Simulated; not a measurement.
# NaCa: a trial structure relaxed, part 4 of 4

Where does NaCa go from the start given, caesium chloride type (Pm-3m, No. 221)?

DFT PBE, scalar-relativistic, plane waves, PAW.

**7. Rattled and relaxed without symmetry**

Atoms are moved at random (σ = 0.15 Å a coordinate) and the cell is strained at random by about 1.5 %.

File input.yaml:

```yaml
crystal:
  lattice:
    - [-0.0549952994, -4.2387651724, 0.0036060411]
    - [-8.6027354171, -0.1099905988, -0.1182966224]
    - [-0.1182966224, 0.0072120822, -8.4914404151]
  atoms:
    - { symbol: Na, position: [-0.0234279891, 0.9906579189, 0.4905865331] }
    - { symbol: Na, position: [-0.0269156756, 0.9900711803, 0.9705275477] }
    - { symbol: Na, position: [0.0245021219, 0.476653851, 0.5002678231] }
    - { symbol: Na, position: [-0.0112122612, 0.5322484771, 0.0216810497] }
    - { symbol: Ca, position: [0.508526744, 0.7536710688, 0.7628337791] }
    - { symbol: Ca, position: [0.4797557852, 0.7552831156, 0.2493808553] }
    - { symbol: Ca, position: [0.5243718075, 0.233320365, 0.758106062] }
    - { symbol: Ca, position: [0.5243994673, 0.2680940234, 0.2466163499] }
basis:
  ecutwfc: 420
kpoints:
  mp_grid: { grid: [6, 4, 4] }
hamiltonian:
  xc: pbe
scf:
  occupations: { method: gaussian, width: 0.1 }
output:
  forces: true
  stress: true
  eigenvalues: true
relax:
  adjacent_minimum: "off"
  f_tol: 0.015
  max_steps: 120
  cell: { stress_tol: 0.15 }
```

The run is started by

```sh
$ dft run input.yaml --threads 1 --pin off --max-ram 2560MiB --backend cpu --events-out ev --progress --plain --runs-dir out
```

Output:

```text
Warning: RAYON_NUM_THREADS=1 ignored (pool sized by the plan → 1); use --threads N
Engine: dft, aarch64-unknown-linux-gnu
Pseudopotentials: kind: paw
Pseudopotential: Na, paw, valence charge 9, recommended cutoff 420 eV (normal), Na.paw
Pseudopotential: Ca, paw, valence charge 10, recommended cutoff 420 eV (normal), Ca.paw
Functional definition: PBE
  parameter kappa = 0.804
  parameter beta = 0.06672455060314922
  exchange = pbe_x(kappa = kappa, mu = beta*pi^2/3)
  correlation = pbe_c(beta = beta)
Crystal: 8 atoms, lattice volume = 309.529 Å³
Basis set: ecut = 420 eV, 6035 PW (Γ), exchange–correlation on 60×120×120 points (8 copies of the dense FFT grid, shifted against one another)
Bands: 46, of which v1, the nominal top of the filled ones, is band 38 counted from 1 (37 counted from 0)
Symmetry: 1 space group operations
Space group: P1 (ITA 1), of the structure as read, at distance tolerance 6.8e-5 Å
k-points: 52 of 96 (time reversal used)
Non-local potential: Na, projectors of the file, l = 0: 3, l = 1: 2, l = 2: 1
Non-local potential: Ca, projectors of the file, l = 0: 3, l = 1: 2, l = 2: 2
PAW form: soft (Blöchl's): semilocal exchange-correlation on the pseudo side does not see the compensation charge
PAW one-centre angular grid: Na, 110 points (default); XC on 64 Gauss nodes
PAW one-centre angular grid: Ca, 110 points (default); XC on 64 Gauss nodes
Initial density: superposition of atomic densities (neutral atoms: chi_scale 0, normalization atom), corrected by the library's trained network
Initial wavefunctions: pseudopotential atomic-orbital guess
Functional: x = pbe(κ = 0.804, μ = 0.2195149727645171), c = pbe(β = 0.06672455060314922)
SCF iter   1: F=—  HF=-13212.240817 eV  |F-HF|=—  |Δ(HF+E_count)|=         —  Δρ=7.18e-4  dr2=3.24e-3  ethr=1.77e-3  ⟨swp⟩=12.8  Hψ=13700  notcnv=0
preconditioner: auto → Kerker (q_TF=auto, 2.159 Å⁻¹)  [metal: Δε(μ)=0.008 eV  Ē_g=2.211 eV  σ=0.100 eV  W_gap=0.04  n_scr=50 (ndim 8)  ℏωp=7.3 eV  f_vac=0.000  D(μ)=5.92/eV (n_scr^D=38)]
SCF iter   2: F=—  HF=-13212.242378 eV  |F-HF|=—  |Δ(HF+E_count)|=   1.56e-3  Δρ=4.60e-4  dr2=1.40e-3  ethr=4.26e-6  ⟨swp⟩=2.6  Hψ=4709  notcnv=0
SCF iter   3: F=—  HF=-13212.242572 eV  |F-HF|=—  |Δ(HF+E_count)|=   1.95e-4  Δρ=1.64e-4  dr2=2.58e-4  ethr=1.85e-6  ⟨swp⟩=2.0  Hψ=2505  notcnv=0
SCF iter   4: F=—  HF=-13212.242547 eV  |F-HF|=—  |Δ(HF+E_count)|=   2.53e-5  Δρ=7.05e-5  dr2=5.73e-5  ethr=3.40e-7  ⟨swp⟩=1.9  Hψ=2483  notcnv=0
SCF iter   5: F=—  HF=-13212.242436 eV  |F-HF|=—  |Δ(HF+E_count)|=   1.10e-4  Δρ=2.55e-5  dr2=7.19e-6  ethr=7.54e-8  ⟨swp⟩=2.0  Hψ=2669  notcnv=0  defer=1
SCF iter   6: F=—  HF=-13212.242434 eV  |F-HF|=—  |Δ(HF+E_count)|=   1.91e-6  Δρ=9.28e-6  dr2=6.92e-7  ethr=9.46e-9  ⟨swp⟩=2.0  Hψ=3910  notcnv=0  defer=1
SCF iter   7: F=-13212.242434 eV  HF=-13212.242434 eV  |F-HF|=4.44e-8  |Δ(HF+E_count)|=   2.13e-7  Δρ=3.52e-6  dr2=6.55e-8  ethr=1.32e-10  ⟨swp⟩=12.2  Hψ=12117  notcnv=0
SCF 1 converged in 7 iterations: F = -13212.242434 eV  dr2 = 6.55e-8
relax step   1: F+E_penalty+E_count = -13212.24243422 eV  Δ(F+E_penalty+E_count) = +0.000e0 eV  max|allowed force component| = 4.539e-1 eV/Å  Δτ_max = 0.0000 Å  P = +0.314 GPa  Ω = 309.529 Å³  (7 SCF iters, dr2 threshold 1.00e-7 eV, accepted)
Crystal: 8 atoms, lattice volume = 309.624 Å³
Basis set: ecut = 420 eV, 6027 PW (Γ), exchange–correlation on 60×120×120 points (8 copies of the dense FFT grid, shifted against one another)
Initial density: handed on by an earlier stage of this run
Initial wavefunctions: those handed on with the density
iter 1 solved again at ethr=7.27e-5 eV; its pass at ethr=3.10e-3 eV (dr2=5.52e-2 eV) is discarded
SCF iter   1: F=—  HF=-13212.443722 eV  |F-HF|=—  |Δ(HF+E_count)|=         —  Δρ=1.78e-3  dr2=5.76e-2  ethr=7.27e-5  ⟨swp⟩=1.5  Hψ=12890  notcnv=0
preconditioner: auto → Kerker (q_TF=auto, 2.159 Å⁻¹)  [metal: Δε(μ)=0.002 eV  Ē_g=2.211 eV  σ=0.100 eV  W_gap=0.01  n_scr=50 (ndim 8)  ℏωp=7.3 eV  f_vac=0.000  D(μ)=5.87/eV (n_scr^D=38)]
SCF iter   2: F=—  HF=-13212.437946 eV  |F-HF|=—  |Δ(HF+E_count)|=   5.78e-3  Δρ=1.14e-3  dr2=2.53e-2  ethr=7.27e-5  ⟨swp⟩=1.1  Hψ=2398  notcnv=0
SCF iter   3: F=—  HF=-13212.433256 eV  |F-HF|=—  |Δ(HF+E_count)|=   4.69e-3  Δρ=1.52e-4  dr2=2.24e-4  ethr=3.33e-5  ⟨swp⟩=2.0  Hψ=2692  notcnv=0
SCF iter   4: F=—  HF=-13212.433127 eV  |F-HF|=—  |Δ(HF+E_count)|=   1.29e-4  Δρ=5.60e-5  dr2=2.76e-5  ethr=2.95e-7  ⟨swp⟩=2.1  Hψ=2846  notcnv=0
SCF iter   5: F=—  HF=-13212.433122 eV  |F-HF|=—  |Δ(HF+E_count)|=   4.53e-6  Δρ=2.06e-5  dr2=1.90e-6  ethr=3.63e-8  ⟨swp⟩=2.8  Hψ=4277  notcnv=0
SCF iter   6: F=-13212.433122 eV  HF=-13212.433122 eV  |F-HF|=1.31e-7  |Δ(HF+E_count)|=   5.23e-7  Δρ=7.34e-6  dr2=2.68e-7  ethr=1.05e-9  ⟨swp⟩=11.5  Hψ=10558  notcnv=0
SCF 2 converged in 6 iterations: F = -13212.433122 eV  dr2 = 2.68e-7
relax step   2: F+E_penalty+E_count = -13212.43312173 eV  Δ(F+E_penalty+E_count) = -1.907e-1 eV  max|allowed force component| = 2.406e-1 eV/Å  Δτ_max = 0.1242 Å  P = +0.127 GPa  Ω = 309.624 Å³  energy of the carried Pulay correction = -2.709e-6 eV  (6 SCF iters, dr2 threshold 8.00e-7 eV, accepted)
Crystal: 8 atoms, lattice volume = 310.587 Å³
Basis set: ecut = 420 eV, 6047 PW (Γ), exchange–correlation on 60×120×120 points (8 copies of the dense FFT grid, shifted against one another)
iter 1 solved again at ethr=8.18e-5 eV; its pass at ethr=3.10e-3 eV (dr2=6.22e-2 eV) is discarded
SCF iter   1: F=—  HF=-13212.531950 eV  |F-HF|=—  |Δ(HF+E_count)|=         —  Δρ=1.84e-3  dr2=6.38e-2  ethr=8.18e-5  ⟨swp⟩=1.7  Hψ=13504  notcnv=0
preconditioner: auto → Kerker (q_TF=auto, 2.158 Å⁻¹)  [metal: Δε(μ)=0.027 eV  Ē_g=2.213 eV  σ=0.100 eV  W_gap=0.15  n_scr=50 (ndim 8)  ℏωp=7.3 eV  f_vac=0.000  D(μ)=5.84/eV (n_scr^D=38)]
SCF iter   2: F=—  HF=-13212.526507 eV  |F-HF|=—  |Δ(HF+E_count)|=   5.44e-3  Δρ=1.18e-3  dr2=2.79e-2  ethr=8.18e-5  ⟨swp⟩=1.1  Hψ=2396  notcnv=0
SCF iter   3: F=—  HF=-13212.522077 eV  |F-HF|=—  |Δ(HF+E_count)|=   4.43e-3  Δρ=1.70e-4  dr2=3.58e-4  ethr=3.67e-5  ⟨swp⟩=2.0  Hψ=2680  notcnv=0
SCF iter   4: F=—  HF=-13212.521836 eV  |F-HF|=—  |Δ(HF+E_count)|=   2.41e-4  Δρ=5.96e-5  dr2=3.45e-5  ethr=4.72e-7  ⟨swp⟩=2.1  Hψ=2754  notcnv=0
SCF iter   5: F=—  HF=-13212.521830 eV  |F-HF|=—  |Δ(HF+E_count)|=   5.76e-6  Δρ=1.75e-5  dr2=1.86e-6  ethr=4.54e-8  ⟨swp⟩=2.0  Hψ=2692  notcnv=0
SCF iter   6: F=-13212.521830 eV  HF=-13212.521830 eV  |F-HF|=1.82e-7  |Δ(HF+E_count)|=   3.40e-7  Δρ=8.70e-6  dr2=2.38e-7  ethr=1.05e-9  ⟨swp⟩=11.9  Hψ=10798  notcnv=0
SCF 3 converged in 6 iterations: F = -13212.521830 eV  dr2 = 2.38e-7
relax step   3: F+E_penalty+E_count = -13212.52182981 eV  Δ(F+E_penalty+E_count) = -8.871e-2 eV  max|allowed force component| = 1.670e-2 eV/Å  Δτ_max = 0.1800 Å  P = +0.008 GPa  Ω = 310.587 Å³  energy of the carried Pulay correction = -3.018e-5 eV  (6 SCF iters, dr2 threshold 8.00e-7 eV, accepted)
Step cancelled. What follows is not a result of the run: it is the report of the last solve that finished, which converged after 6 SCF iterations.
Free energy (F): -13212.521830 eV
Harris-Foulkes:  -13212.521830 eV  (|F-HF|=1.82e-7)
Internal energy: -13212.492708 eV  (E = F + TS)
E sigma→0 (E₀):  -13212.507269 eV
Entropy (-TS):   -0.029122 eV (-3.640 meV/atom)
Fermi energy:    3.623473 eV
--- Per-component energies (eV) ---
  E_band       = -1650.480606
  E_kinetic    = 1580.719960
  E_local      = -9115.669859  (includes V_loc(G=0)·N_el)
  E_nonlocal   = 715.384429
  E_hartree    = 3229.882949
  E_xc         = -696.347997
  E_vxc        = -873.765977  (∫ρ·V_xc dr)
  E_paw        = -4485.333157  (= ΣΔE_a)
  E_vpaw       = -416.929444  (= ΣTr[D̂ρ^β])
  E_aug_tail   = -0.000157  (compensation charges beyond the density's cutoff)
  E_ewald      = -4441.128876
  E_smearing   = -0.029122  (= −TS)
  E_closure    = -0.000000  (closes the sum)
  Σ components = -13212.521830   (vs F -13212.521830, Δ=0.00e0)
--- Forces (eV/Å), atoms counted from 1 ---
  atom   1  Na    -0.00278956    -0.00542056    -0.00174292
  atom   2  Na    -0.00708218    -0.00711991    -0.01633719
  atom   3  Na    -0.01193433     0.00490651    -0.00179600
  atom   4  Na     0.01669835    -0.00155936     0.01133547
  atom   5  Ca     0.00088563     0.00218869     0.00637600
  atom   6  Ca     0.00346214    -0.00450289    -0.00055149
  atom   7  Ca    -0.00696027     0.00597983     0.00487274
  atom   8  Ca     0.00770712     0.00551525    -0.00216728
  max |Σ_I F_I| component: 1.31e-5 eV/Å
--- Stress (GPa, compression-positive) ---
        0.011066      -0.038013      -0.022782
       -0.038013      -0.018033       0.001794
       -0.022782       0.001794       0.018526
  P = ⅓ Tr σ = 0.0039 GPa (0.039 kbar)
--- Band table (eV; the first three rows and the last of 52) ---
  k-point 0: bands = ["-48.7990", "-48.7987", "-48.7968", "-48.7961", "-38.9546", "-38.9533", "-38.9512", "-38.9499", "-20.7300", "-20.7295", "-20.7283", "-20.7274", "-20.7249", "-20.7239", "-20.7237", "-20.7228", "-20.7225", "-20.7221", "-20.7212", "-20.7203", "-19.9410", "-19.9405", "-19.9358", "-19.9353", "-19.9133", "-19.9124", "-19.9113", "-19.9107", "-19.9100", "-19.9092", "-19.9075", "-19.9056", "-0.1791", "1.7241", "1.7278", "2.1268", "2.1295", "3.1991", "3.6173", "3.8826", "3.8970", "4.4291", "4.4359", "4.8768", "4.8785", "5.6324"]
  k-point 1: bands = ["-48.7990", "-48.7987", "-48.7968", "-48.7961", "-38.9544", "-38.9535", "-38.9510", "-38.9501", "-20.7299", "-20.7287", "-20.7278", "-20.7274", "-20.7248", "-20.7244", "-20.7236", "-20.7233", "-20.7228", "-20.7222", "-20.7213", "-20.7203", "-19.9398", "-19.9370", "-19.9364", "-19.9317", "-19.9172", "-19.9137", "-19.9123", "-19.9114", "-19.9105", "-19.9094", "-19.9072", "-19.9059", "-0.0381", "1.0337", "1.8698", "2.2174", "2.8802", "2.9418", "2.9452", "4.2924", "4.3241", "4.4890", "4.4937", "4.8028", "4.8924", "5.4288"]
  k-point 2: bands = ["-48.7990", "-48.7987", "-48.7968", "-48.7961", "-38.9541", "-38.9538", "-38.9507", "-38.9504", "-20.7298", "-20.7276", "-20.7273", "-20.7270", "-20.7252", "-20.7247", "-20.7245", "-20.7235", "-20.7228", "-20.7223", "-20.7214", "-20.7203", "-19.9383", "-19.9380", "-19.9281", "-19.9262", "-19.9232", "-19.9220", "-19.9120", "-19.9117", "-19.9101", "-19.9098", "-19.9067", "-19.9064", "0.3742", "0.3777", "2.2903", "2.2945", "2.4794", "2.4819", "3.8347", "3.8353", "4.6359", "4.6384", "4.8473", "4.8485", "4.9089", "4.9175"]
  k-point 51: bands = ["-48.7989", "-48.7986", "-48.7967", "-48.7960", "-38.9526", "-38.9523", "-38.9495", "-38.9492", "-20.7293", "-20.7291", "-20.7272", "-20.7268", "-20.7267", "-20.7265", "-20.7264", "-20.7261", "-20.7249", "-20.7241", "-20.7238", "-20.7232", "-19.9378", "-19.9374", "-19.9348", "-19.9344", "-19.9255", "-19.9243", "-19.9239", "-19.9227", "-19.9219", "-19.9212", "-19.9209", "-19.9199", "2.8326", "2.8418", "2.8436", "2.8459", "2.8581", "2.8647", "2.8659", "2.8716", "4.6446", "4.6517", "4.6626", "4.6759", "5.1260", "5.1305"]
End of that report.
Error: SIGTERM received: cancelled by the caller after 3 completed ionic steps
```

It took 2.8 min on 1 thread of Arm Neoverse V2, shared host.

Time ran out before the run ended; nothing from it is used below.

**8. Results**

The summary covers parts 1 to 4. Changes of volume or cell count from the first structure of part 1.

Formation energies count from the elements, computed with the same settings in runs not shown here.

| quantity | value |
| --- | --- |
| cell | a = 4.270 Å, b = 4.270 Å, c = 4.270 Å, α = 90.00°, β = 90.00°, γ = 90.00° |
| space group | Pm-3m (No. 221) |
| volume | 38.92 Å³/atom |
| gap on the mesh | none (metal) |
| formation energy from the elements | +0.074 eV/atom |

**Reading.** The space group stayed Pm-3m, and from the first guess the volume went from 25.12 to 38.92 Å³/atom. The formation energy of +0.07 eV/atom is positive, so the elements lie lower than this structure; another structure of the compound can lie lower.
